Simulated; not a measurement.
Working through vertical spin-state energies of C2H6MgS, SMILES [CH3][Mg][S]C

Program: an electronic-structure code, Python API.

Typed at the interpreter:
```pycon
>>> import warnings
>>> import dft as az
>>> from ase import Atoms
>>> warnings.simplefilter("ignore", az.DeckWarning)
>>> atoms = Atoms(["C", "Mg", "S", "C", "H", "H", "H", "H", "H", "H"], positions=[
...     (-0.355, 1.7065, -1.8278),
...     (0.5471, 0.2158, -0.6448),
...     (1.5886, -1.5038, 0.6888),
...     (0.2576, -1.6129, 1.7979),
...     (0.2795, 2.0507, -2.6776),
...     (-0.6322, 2.6451, -1.2022),
...     (-1.318, 1.354, -2.2658),
...     (-0.6706, -1.8994, 1.2048),
...     (0.3811, -2.3692, 2.6257),
...     (0.0051, -0.6381, 2.304),
... ])
>>> molecule = az.Crystal.molecule_from_ase(atoms)
>>> setup = (
...     molecule.calculation()
...     .basis(gaussian="def2-TZVPP")
...     .functional("hf")
... )
>>> found = {}
>>> for unpaired in [0, 2]:
...     report = setup.spin("collinear", total=unpaired).run().report
...     s = unpaired / 2
...     found[unpaired] = report["free_energy_ev"]
...     print(f"2S+1 = {unpaired + 1}: E = {found[unpaired]:.5f} eV, <S^2> = {abs(report['mean_field']['state']['spin_squared']):.3f} (pure state {s * (s + 1):.2f})")
...
2S+1 = 1: E = -18406.31101 eV, <S^2> = 0.000 (pure state 0.00)
2S+1 = 3: E = -18402.90425 eV, <S^2> = 2.024 (pure state 2.00)
>>> lowest = min(found, key=found.get)
>>> for unpaired, e in found.items():
...     print(f"multiplicity {unpaired + 1}: {23.060548 * (e - found[lowest]):.1f} kcal/mol above the lowest")
...
multiplicity 1: 0.0 kcal/mol above the lowest
multiplicity 3: 78.6 kcal/mol above the lowest
```

In order: multiplicity 1 (+0.00 eV) and multiplicity 3 (+3.41 eV), all at the one geometry.

Caveats:
- Total energies depend on the basis set; only differences at equal settings carry meaning.
- The geometry is a force-field or estimated start, not a minimum of this method, and the basis set is short of its limit. All parts are taken at fixed geometry, without zero-point energy.
- Hartree-Fock leaves correlation out, so it favours high-spin states too much.
- Hardware and time: 70 s on 1 thread of Intel(R) Xeon(R) Processor @ 2.30GHz (shared host), peak memory 0.91 GiB.
